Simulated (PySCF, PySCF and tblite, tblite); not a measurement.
# C₅H₃F₂N: telling isomers apart by computed NMR, part 2 of 4

PySCF and tblite. Atoms count from 0. The steps go on from the part before.

## Step 9: Shieldings, isomer B, conformer 1: B97-2/pcSseg-1 in water

The job: settings as JSON, then the geometry in Å.

```
{"job": {"xc": "B97-2", "basis": "pcSseg-1", "solvent": "water", "kind": "nmr", "pop": false}, "charge": 0, "multiplicity": 1}
N     -2.771498    -1.155234     0.158572
C     -1.876277    -0.453770     0.271985
C     -0.743860     0.413010     0.379839
F     -0.826671     1.297506     1.419954
C     -0.045290     0.895008    -0.884506
C      0.595424    -0.085457    -0.008865
C      1.618308    -0.846103     0.283104
F      1.651756    -1.615378     1.376140
H      0.328680     1.909969    -0.871374
H     -0.442360     0.576276    -1.838548
H      2.517211    -0.933157    -0.312264
```

Standard output:

```text
coarse grid: 10528 points
cycle   1  E = -446.3348236034  dE =  1.418e+00  |g| = 7.413e-01  |ddm| = 3.260e+00
cycle   2  E = -446.1278441829  dE =  2.070e-01  |g| = 1.286e+00  |ddm| = 1.494e+00
cycle   3  E = -446.4247607246  dE = -2.969e-01  |g| = 2.048e-01  |ddm| = 1.002e+00
cycle   4  E = -446.4329460244  dE = -8.185e-03  |g| = 6.525e-02  |ddm| = 1.653e-01
cycle   5  E = -446.4337983391  dE = -8.523e-04  |g| = 1.272e-02  |ddm| = 5.037e-02
cycle   6  E = -446.4338299386  dE = -3.160e-05  |g| = 3.731e-03  |ddm| = 1.378e-02
cycle   7  E = -446.4338329276  dE = -2.989e-06  |g| = 6.489e-04  |ddm| = 3.917e-03
final grid: 106360 points
cycle   8  E = -446.4805153236  dE = -5.794e-05  |g| = 9.782e-03  |ddm| = 4.038e-02
cycle   9  E = -446.4805001916  dE =  1.513e-05  |g| = 1.396e-02  |ddm| = 1.522e-02
cycle  10  E = -446.4805282504  dE = -2.806e-05  |g| = 9.328e-04  |ddm| = 1.007e-02
cycle  11  E = -446.4805284298  dE = -1.793e-07  |g| = 3.050e-04  |ddm| = 8.586e-04
cycle  12  E = -446.4805284463  dE = -1.658e-08  |g| = 1.299e-04  |ddm| = 2.745e-04
cycle  13  E = -446.4805284500  dE = -3.631e-09  |g| = 3.593e-05  |ddm| = 1.121e-04
cycle  14  E = -446.4805284502  dE = -2.449e-10  |g| = 1.314e-05  |ddm| = 3.069e-05
converged SCF energy = -446.4805284502

GIAO shielding tensors (ppm)
atom      isotropic    diamagn.    paramagn.     s11        s22        s33       span
  0 N      -20.902     340.378    -361.281   -180.469   -150.139    267.902    448.371
  1 C       65.019     260.680    -195.661    -53.704    -44.031    292.793    346.497
  2 C      123.100     240.807    -117.707     71.373     95.577    202.351    130.978
  3 F      383.610     470.803     -87.193    302.860    391.891    456.079    153.219
  4 C      162.461     249.838     -87.377    127.071    162.962    197.350     70.279
  5 C       80.337     264.017    -183.680      0.417     61.674    178.920    178.502
  6 C       32.423     247.212    -214.789    -41.510     60.878     77.901    119.411
  7 F      281.454     473.013    -191.559    172.272    251.401    420.689    248.417
  8 H       29.096      28.176       0.920     24.650     25.810     36.827     12.177
  9 H       29.278      28.740       0.538     24.731     26.021     37.083     12.351
 10 H       24.209      28.194      -3.985     20.268     25.527     26.830      6.562
```

Run time: 18 s. Hardware: 1 thread of Intel Xeon Platinum 8259CL at 2.50GHz, shared host.

In short: HOMO -7.81 eV, LUMO -1.17 eV; dipole 5.86 D.

## Step 10: Single-point energy, isomer B, conformer 1: B3LYP/def2-SVP in water

The job, as its differences from that of step 9:

```diff
@@ -1,2 +1,2 @@
-{"job": {"xc": "B97-2", "basis": "pcSseg-1", "solvent": "water", "kind": "nmr", "pop": false}, "charge": 0, "multiplicity": 1}
+{"job": {"xc": "B3LYP", "basis": "def2-SVP", "solvent": "water", "kind": "sp"}, "charge": 0, "multiplicity": 1}
 N     -2.771498    -1.155234     0.158572
```

Standard output:

```text
coarse grid: 10528 points
cycle   1  E = -446.1490965722  dE =  1.360e+00  |g| = 7.637e-01  |ddm| = 3.983e+00
cycle   2  E = -445.8999517526  dE =  2.491e-01  |g| = 1.359e+00  |ddm| = 2.056e+00
cycle   3  E = -446.2474991739  dE = -3.475e-01  |g| = 2.207e-01  |ddm| = 1.335e+00
cycle   4  E = -446.2574580183  dE = -9.959e-03  |g| = 6.809e-02  |ddm| = 2.115e-01
cycle   5  E = -446.2584103149  dE = -9.523e-04  |g| = 1.318e-02  |ddm| = 6.507e-02
cycle   6  E = -446.2584481067  dE = -3.779e-05  |g| = 3.989e-03  |ddm| = 1.795e-02
cycle   7  E = -446.2584516809  dE = -3.574e-06  |g| = 8.002e-04  |ddm| = 5.367e-03
final grid: 106360 points
cycle   8  E = -446.3289501737  dE = -2.969e-05  |g| = 6.521e-03  |ddm| = 3.130e-02
cycle   9  E = -446.3289390426  dE =  1.113e-05  |g| = 1.030e-02  |ddm| = 1.596e-02
cycle  10  E = -446.3289580832  dE = -1.904e-05  |g| = 1.065e-03  |ddm| = 1.040e-02
cycle  11  E = -446.3289583075  dE = -2.243e-07  |g| = 3.902e-04  |ddm| = 1.160e-03
cycle  12  E = -446.3289583383  dE = -3.071e-08  |g| = 1.283e-04  |ddm| = 3.833e-04
cycle  13  E = -446.3289583415  dE = -3.271e-09  |g| = 4.543e-05  |ddm| = 1.320e-04
cycle  14  E = -446.3289583420  dE = -4.627e-10  |g| = 9.144e-06  |ddm| = 4.702e-05
converged SCF energy = -446.3289583420
```

Run time: 7.2 s. Hardware: 1 thread of Intel Xeon Platinum 8259CL at 2.50GHz, shared host.

Key values: HOMO -7.67 eV, LUMO -1.11 eV; dipole 5.47 D.

## Step 11: Boltzmann average, isomer B: properties at B97-2/pcSseg-1 in water

The job: settings as JSON, then the geometry in Å.

```
{"job": {"study": "conf", "smiles": "N#C[C@]1(F)C/C1=C/F", "search": {"seed": 5976, "n_embed": 60, "ff_keep": 14, "window": 2.5, "nmax": 5, "temps": [250, 298.15, 350], "t_ref": 298.15, "order": 0.001}, "level": {"nmr": {"xc": "B97-2", "basis": "pcSseg-1", "solvent": "water"}, "sp": {"xc": "B3LYP", "basis": "def2-SVP", "solvent": "water"}}, "kind": "conf"}, "charge": 0, "multiplicity": 1}
N     -2.771498    -1.155234     0.158572
C     -1.876277    -0.453770     0.271985
C     -0.743860     0.413010     0.379839
F     -0.826671     1.297506     1.419954
C     -0.045290     0.895008    -0.884506
C      0.595424    -0.085457    -0.008865
C      1.618308    -0.846103     0.283104
F      1.651756    -1.615378     1.376140
H      0.328680     1.909969    -0.871374
H     -0.442360     0.576276    -1.838548
H      2.517211    -0.933157    -0.312264
```

Standard output:

```text
conformer  sym    E(xTB)   E(DFT)   G(298.15 K)  weight  dipole/D
    1     C1      0.000    0.000    0.000   1.0000    5.474

mean shielding (ppm) by class
class atoms           250 K   298.15 K      350 K
  0 N  0            -20.902    -20.902    -20.902
  1 C  1             65.019     65.019     65.019
  2 C  2              123.1      123.1      123.1
  3 F  3             383.61     383.61     383.61
  4 C  4            162.461    162.461    162.461
  5 C  5             80.337     80.337     80.337
  6 C  6             32.423     32.423     32.423
  7 F  7            281.454    281.454    281.454
  8 H  8             29.096     29.096     29.096
  9 H  9             29.278     29.278     29.278
 10 H  10            24.209     24.209     24.209
```

The search (ETKDG and KDG, MMFF94s, GFN2-xTB) embedded 60 structures, kept 1 distinct ones after the force field and 1 after xTB; 1 was carried on (window 2.5 kcal/mol at the search's own energies). Energies: B3LYP/def2-SVP in water with D3(BJ).

Conformer by conformer (298 K):

```csv
no.,group,mirror pair,ΔE xTB,ΔE DFT,ΔG,weight (%),μ (D),"A, B, C (GHz)"
1,C1,no,0.00,0.00,0.00,100.0,5.47,"2.89, 1.50, 1.31"
```

Energies in kcal/mol. ΔG holds xTB vibrations and rotation, symmetry numbers and mirror pairs.

Shifts against references run at the same level ($^{13}$C TMS 187.1, $^{1}$H TMS 31.80 ppm of shielding), by class of atoms, at 298 K:

```csv
atoms,environment,average
C6,alkene CH,154.7
C1,nitrile carbon,122.1
C5,fully substituted alkene carbon,106.8
C2,three-membered-ring carbon bearing a halogen,64.0
C4,three-membered-ring carbon,24.7
H10,hydrogen on an alkene CH,7.59
H8,hydrogen on a three-membered-ring carbon,2.70
H9,hydrogen on a three-membered-ring carbon,2.52
N0,nitrile nitrogen,-20.9 (σ)
F7,vinylic fluorine,281.5 (σ)
F3,fluorine on an sp3 carbon,383.6 (σ)
```

Effective distances for nuclear Overhauser effects, ⟨r⁻⁶⟩^(−1/6) over all pairs of two classes (Å): H8···H9 1.82; H8···H10 3.63; H9···H10 3.66.

## Step 12: GFN2-xTB relaxation, isomer C, conformer 1

The job: settings as JSON, then the geometry in Å.

```
{"job": {"xc": "GFN2-xTB", "basis": "xTB", "kind": "relax"}, "charge": 0, "multiplicity": 1}
F      0.935000     2.288100     0.098000
C      0.413300     1.056500     0.034600
C     -0.949600     0.880300     0.016800
C     -1.445100    -0.403000    -0.051300
N     -0.654100    -1.510000    -0.061300
C      0.681500    -1.300300    -0.039700
C      1.261200    -0.043000     0.015500
F      2.597600     0.102800     0.052700
H     -1.617800     1.735400     0.034000
H     -2.516900    -0.610200    -0.064800
H      1.300400    -2.193700    -0.060400
```

Standard output:

```text
step      E/eV     max force
  0    -669.32347    2.043
  1    -669.39151    0.629
  2    -669.40166    0.252
  3    -669.40490    0.151
  4    -669.40760    0.113
  5    -669.40846    0.076
  6    -669.40897    0.072
  7    -669.40927    0.052
  8    -669.40940    0.025
  9    -669.40940    0.025
 10    -669.40944    0.023
 11    -669.40949    0.019
 12    -669.40951    0.015
 13    -669.40952    0.009
 14    -669.40953    0.008
 15    -669.40953    0.006
 16    -669.40954    0.006
 17    -669.40954    0.005
 18    -669.40954    0.004
```

The energy fell by 0.086 eV, and the atoms moved 0.02 Å (root mean square).

## Step 13: Shieldings, isomer C, conformer 1: B97-2/pcSseg-1 in water

The job: settings as JSON, then the geometry in Å.

```
{"job": {"xc": "B97-2", "basis": "pcSseg-1", "solvent": "water", "kind": "nmr", "pop": false}, "charge": 0, "multiplicity": 1}
F      0.929024     2.304345     0.096412
C      0.418186     1.068794     0.043177
C     -0.953540     0.882454     0.012641
C     -1.426545    -0.420608    -0.042313
N     -0.640373    -1.481103    -0.067466
C      0.665908    -1.304901    -0.038340
C      1.249333    -0.046592     0.017880
F      2.582578     0.082639     0.046930
H     -1.614569     1.733369     0.031996
H     -2.487379    -0.623989    -0.067272
H      1.282803    -2.191737    -0.059610
```

Standard output:

```text
coarse grid: 10528 points
cycle   1  E = -446.4457901856  dE =  1.517e+00  |g| = 6.557e-01  |ddm| = 3.299e+00
cycle   2  E = -446.3353902700  dE =  1.104e-01  |g| = 1.026e+00  |ddm| = 1.247e+00
cycle   3  E = -446.5202756621  dE = -1.849e-01  |g| = 7.879e-02  |ddm| = 7.797e-01
cycle   4  E = -446.5213589512  dE = -1.083e-03  |g| = 4.105e-02  |ddm| = 8.441e-02
cycle   5  E = -446.5217377025  dE = -3.788e-04  |g| = 1.055e-02  |ddm| = 4.132e-02
cycle   6  E = -446.5217593846  dE = -2.168e-05  |g| = 3.377e-03  |ddm| = 1.111e-02
cycle   7  E = -446.5217617256  dE = -2.341e-06  |g| = 7.992e-04  |ddm| = 2.824e-03
final grid: 106360 points
cycle   8  E = -446.5642612546  dE = -5.278e-05  |g| = 1.041e-02  |ddm| = 3.927e-02
cycle   9  E = -446.5642425681  dE =  1.869e-05  |g| = 1.527e-02  |ddm| = 1.679e-02
cycle  10  E = -446.5642758380  dE = -3.327e-05  |g| = 6.508e-04  |ddm| = 1.074e-02
cycle  11  E = -446.5642759136  dE = -7.556e-08  |g| = 3.000e-04  |ddm| = 7.312e-04
cycle  12  E = -446.5642759337  dE = -2.011e-08  |g| = 1.106e-04  |ddm| = 3.375e-04
cycle  13  E = -446.5642759366  dE = -2.932e-09  |g| = 1.597e-05  |ddm| = 1.028e-04
cycle  14  E = -446.5642759367  dE = -4.229e-11  |g| = 7.140e-06  |ddm| = 1.511e-05
converged SCF energy = -446.5642759367

GIAO shielding tensors (ppm)
atom      isotropic    diamagn.    paramagn.     s11        s22        s33       span
  0 F      307.310     473.528    -166.217    227.222    278.493    416.216    188.994
  1 C       22.254     251.110    -228.856    -42.387     17.480     91.670    134.057
  2 C       67.964     260.072    -192.108    -19.912     60.344    163.460    183.372
  3 C       35.363     251.652    -216.289    -65.410     26.667    144.833    210.243
  4 N      -66.016     332.608    -398.625   -347.349   -145.468    294.768    642.118
  5 C       41.777     253.803    -212.026    -44.608     33.351    136.589    181.197
  6 C       31.111     255.230    -224.119    -28.055     28.071     93.318    121.373
  7 F      336.469     473.625    -137.155    266.979    314.577    427.852    160.874
  8 H       24.123      30.324      -6.202     21.098     23.485     27.784      6.685
  9 H       23.032      29.399      -6.368     19.057     23.485     26.553      7.496
 10 H       22.828      28.820      -5.993     19.022     22.397     27.064      8.042
```

Run time: 18 s. Hardware: 1 thread of Intel Xeon Platinum 8259CL at 2.50GHz, shared host.

In short: HOMO -7.62 eV, LUMO -1.03 eV; dipole 1.71 D.

## Step 14: Single-point energy, isomer C, conformer 1: B3LYP/def2-SVP in water

The job, as its differences from that of step 13:

```diff
@@ -1,2 +1,2 @@
-{"job": {"xc": "B97-2", "basis": "pcSseg-1", "solvent": "water", "kind": "nmr", "pop": false}, "charge": 0, "multiplicity": 1}
+{"job": {"xc": "B3LYP", "basis": "def2-SVP", "solvent": "water", "kind": "sp"}, "charge": 0, "multiplicity": 1}
 F      0.929024     2.304345     0.096412
```

Standard output:

```text
coarse grid: 10528 points
cycle   1  E = -446.2684256778  dE =  1.444e+00  |g| = 6.778e-01  |ddm| = 3.981e+00
cycle   2  E = -446.1342042836  dE =  1.342e-01  |g| = 1.082e+00  |ddm| = 1.722e+00
cycle   3  E = -446.3516081939  dE = -2.174e-01  |g| = 8.532e-02  |ddm| = 1.060e+00
cycle   4  E = -446.3529986823  dE = -1.390e-03  |g| = 4.273e-02  |ddm| = 1.097e-01
cycle   5  E = -446.3534153518  dE = -4.167e-04  |g| = 1.138e-02  |ddm| = 4.761e-02
cycle   6  E = -446.3534426764  dE = -2.732e-05  |g| = 3.458e-03  |ddm| = 1.305e-02
cycle   7  E = -446.3534451596  dE = -2.483e-06  |g| = 9.596e-04  |ddm| = 3.536e-03
final grid: 106360 points
cycle   8  E = -446.4195094712  dE = -3.139e-05  |g| = 5.805e-03  |ddm| = 3.241e-02
cycle   9  E = -446.4195013332  dE =  8.138e-06  |g| = 8.940e-03  |ddm| = 1.337e-02
cycle  10  E = -446.4195163481  dE = -1.501e-05  |g| = 5.288e-04  |ddm| = 8.535e-03
cycle  11  E = -446.4195164067  dE = -5.868e-08  |g| = 1.950e-04  |ddm| = 6.595e-04
cycle  12  E = -446.4195164138  dE = -7.101e-09  |g| = 9.072e-05  |ddm| = 2.413e-04
cycle  13  E = -446.4195164156  dE = -1.772e-09  |g| = 1.858e-05  |ddm| = 9.775e-05
cycle  14  E = -446.4195164157  dE = -6.582e-11  |g| = 6.968e-06  |ddm| = 2.049e-05
converged SCF energy = -446.4195164157
```

Wall time 7.1 s (1 thread of Intel Xeon Platinum 8259CL at 2.50GHz, shared host).

Key values: HOMO -7.47 eV, LUMO -0.97 eV; dipole 1.58 D.

## Step 15: Averages, isomer C: properties at B97-2/pcSseg-1 in water

The job: settings as JSON, then the geometry in Å.

```
{"job": {"study": "conf", "smiles": "Fc1ccncc1F", "search": {"seed": 5976, "n_embed": 60, "ff_keep": 14, "window": 2.5, "nmax": 5, "temps": [250, 298.15, 350], "t_ref": 298.15, "order": 0.001}, "level": {"nmr": {"xc": "B97-2", "basis": "pcSseg-1", "solvent": "water"}, "sp": {"xc": "B3LYP", "basis": "def2-SVP", "solvent": "water"}}, "kind": "conf"}, "charge": 0, "multiplicity": 1}
F      0.929024     2.304345     0.096412
C      0.418186     1.068794     0.043177
C     -0.953540     0.882454     0.012641
C     -1.426545    -0.420608    -0.042313
N     -0.640373    -1.481103    -0.067466
C      0.665908    -1.304901    -0.038340
C      1.249333    -0.046592     0.017880
F      2.582578     0.082639     0.046930
H     -1.614569     1.733369     0.031996
H     -2.487379    -0.623989    -0.067272
H      1.282803    -2.191737    -0.059610
```

Standard output:

```text
conformer  sym    E(xTB)   E(DFT)   G(298.15 K)  weight  dipole/D
    1     Cs      0.000    0.000    0.000   1.0000    1.583

mean shielding (ppm) by class
class atoms           250 K   298.15 K      350 K
  0 F  0             307.31     307.31     307.31
  1 C  1             22.255     22.255     22.255
  2 C  2             67.964     67.964     67.964
  3 C  3             35.363     35.363     35.363
  4 N  4            -66.016    -66.016    -66.016
  5 C  5             41.777     41.777     41.777
  6 C  6             31.111     31.111     31.111
  7 F  7            336.469    336.469    336.469
  8 H  8             24.123     24.123     24.123
  9 H  9             23.032     23.032     23.032
 10 H  10            22.828     22.828     22.828
```

The search (ETKDG and KDG, MMFF94s, GFN2-xTB) embedded 60 structures, kept 1 distinct ones after the force field and 1 after xTB; 1 was carried on (window 2.5 kcal/mol at the search's own energies). Energies: B3LYP/def2-SVP in water with D3(BJ).

The conformers at 298 K:

```csv
no.,group,mirror pair,ΔE xTB,ΔE DFT,ΔG,weight (%),μ (D),"A, B, C (GHz)"
1,Cs,no,0.00,0.00,0.00,100.0,1.58,"3.29, 2.28, 1.35"
```

Energies in kcal/mol. ΔG holds xTB vibrations and rotation, symmetry numbers and mirror pairs.

Shifts against references run at the same level ($^{13}$C TMS 187.1, $^{1}$H TMS 31.80 ppm of shielding), by class of atoms, at 298 K:

```csv
atoms,environment,average
C1,aromatic carbon bearing fluorine,164.9
C6,aromatic carbon bearing fluorine,156.0
C3,aromatic CH next to a ring nitrogen,151.8
C5,aromatic CH next to a ring nitrogen,145.3
C2,aromatic CH,119.2
H10,hydrogen on an aromatic CH next to a ring nitrogen,8.97
H9,hydrogen on an aromatic CH next to a ring nitrogen,8.77
H8,hydrogen on an aromatic CH,7.67
F0,aryl fluorine,307.3 (σ)
F7,aryl fluorine,336.5 (σ)
N4,pyridine-type ring nitrogen,-66.0 (σ)
```

Effective distances for nuclear Overhauser effects, ⟨r⁻⁶⟩^(−1/6) over all pairs of two classes (Å): H8···H9 2.52.

## Step 16: GFN2-xTB relaxation, isomer D, conformer 1

The job: settings as JSON, then the geometry in Å.

```
{"job": {"xc": "GFN2-xTB", "basis": "xTB", "kind": "relax"}, "charge": 0, "multiplicity": 1}
F     -1.751400    -2.145800     0.188900
C     -0.848900    -1.164100     0.084000
C     -1.275300     0.142600     0.097400
C     -0.338900     1.167000    -0.013900
C      1.003300     0.810300    -0.093200
C      1.333600    -0.534400    -0.094500
F      2.635300    -0.861500    -0.187600
N      0.453300    -1.532900     0.007300
H     -2.338600     0.359400     0.171800
H     -0.646000     2.201300    -0.004300
H      1.778900     1.560900    -0.181900
```

Standard output:

```text
step      E/eV     max force
  0    -669.69104    1.790
  1    -669.73733    0.785
  2    -669.75509    0.437
  3    -669.76788    0.280
  4    -669.77172    0.174
  5    -669.77398    0.141
  6    -669.77586    0.123
  7    -669.77714    0.112
  8    -669.77746    0.036
  9    -669.77746    0.036
 10    -669.77750    0.022
 11    -669.77754    0.019
 12    -669.77760    0.019
 13    -669.77762    0.015
 14    -669.77764    0.009
 15    -669.77765    0.007
 16    -669.77765    0.005
 17    -669.77765    0.003
```

Relaxing gained 0.087 eV and moved the atoms by 0.03 Å on average (rms).

## Step 17: Shieldings, isomer D, conformer 1: B97-2/pcSseg-1 in water

The job: settings as JSON, then the geometry in Å.

```
{"job": {"xc": "B97-2", "basis": "pcSseg-1", "solvent": "water", "kind": "nmr", "pop": false}, "charge": 0, "multiplicity": 1}
F     -1.695487    -2.159665     0.183713
C     -0.825365    -1.153811     0.090737
C     -1.288522     0.153009     0.094196
C     -0.337593     1.156784    -0.004905
C      1.004398     0.822866    -0.101026
C      1.317999    -0.527648    -0.091782
F      2.592998    -0.906857    -0.181668
N      0.438932    -1.499548     0.001109
H     -2.342551     0.360242     0.171066
H     -0.640314     2.192464    -0.007006
H      1.780929     1.564834    -0.180397
```

Standard output:

```text
coarse grid: 10528 points
cycle   1  E = -446.4559774499  dE =  1.552e+00  |g| = 7.137e-01  |ddm| = 3.276e+00
cycle   2  E = -446.3707740847  dE =  8.520e-02  |g| = 1.017e+00  |ddm| = 1.020e+00
cycle   3  E = -446.5467384617  dE = -1.760e-01  |g| = 6.374e-02  |ddm| = 6.074e-01
cycle   4  E = -446.5472548021  dE = -5.163e-04  |g| = 4.414e-02  |ddm| = 8.130e-02
cycle   5  E = -446.5476472496  dE = -3.924e-04  |g| = 1.009e-02  |ddm| = 3.516e-02
cycle   6  E = -446.5476674721  dE = -2.022e-05  |g| = 2.379e-03  |ddm| = 7.871e-03
cycle   7  E = -446.5476686023  dE = -1.130e-06  |g| = 8.577e-04  |ddm| = 2.256e-03
final grid: 106360 points
cycle   8  E = -446.5906266670  dE = -5.526e-05  |g| = 1.043e-02  |ddm| = 4.108e-02
cycle   9  E = -446.5906067632  dE =  1.990e-05  |g| = 1.546e-02  |ddm| = 1.497e-02
cycle  10  E = -446.5906414352  dE = -3.467e-05  |g| = 9.291e-04  |ddm| = 9.939e-03
cycle  11  E = -446.5906416006  dE = -1.654e-07  |g| = 2.974e-04  |ddm| = 8.370e-04
cycle  12  E = -446.5906416168  dE = -1.622e-08  |g| = 1.045e-04  |ddm| = 2.976e-04
cycle  13  E = -446.5906416194  dE = -2.545e-09  |g| = 1.768e-05  |ddm| = 8.272e-05
cycle  14  E = -446.5906416194  dE = -5.832e-11  |g| = 7.298e-06  |ddm| = 1.798e-05
converged SCF energy = -446.5906416194

GIAO shielding tensors (ppm)
atom      isotropic    diamagn.    paramagn.     s11        s22        s33       span
  0 F      250.152     473.182    -223.030    150.901    294.035    305.519    154.618
  1 C       17.884     249.685    -231.801    -62.599     42.358     73.892    136.491
  2 C       75.574     257.177    -181.603     -3.547     57.880    172.389    175.935
  3 C       35.308     253.112    -217.804    -73.122      2.202    176.844    249.966
  4 C       75.585     257.189    -181.603     -3.539     57.904    172.391    175.930
  5 C       17.890     249.687    -231.797    -62.588     42.367     73.893    136.482
  6 F      250.161     473.181    -223.021    150.914    294.034    305.535    154.622
  7 N        0.659     339.155    -338.495   -163.952    -47.659    213.589    377.540
  8 H       24.542      30.271      -5.730     20.949     25.603     27.073      6.123
  9 H       23.246      30.262      -7.015     20.380     23.395     25.964      5.584
 10 H       24.542      30.270      -5.728     20.950     25.603     27.073      6.123
```

It took 18 s on 1 thread of Intel Xeon Platinum 8259CL at 2.50GHz, shared host.

Key values: HOMO -7.41 eV, LUMO -1.14 eV; dipole 5.06 D.

(Continued in part 3 of 4.)
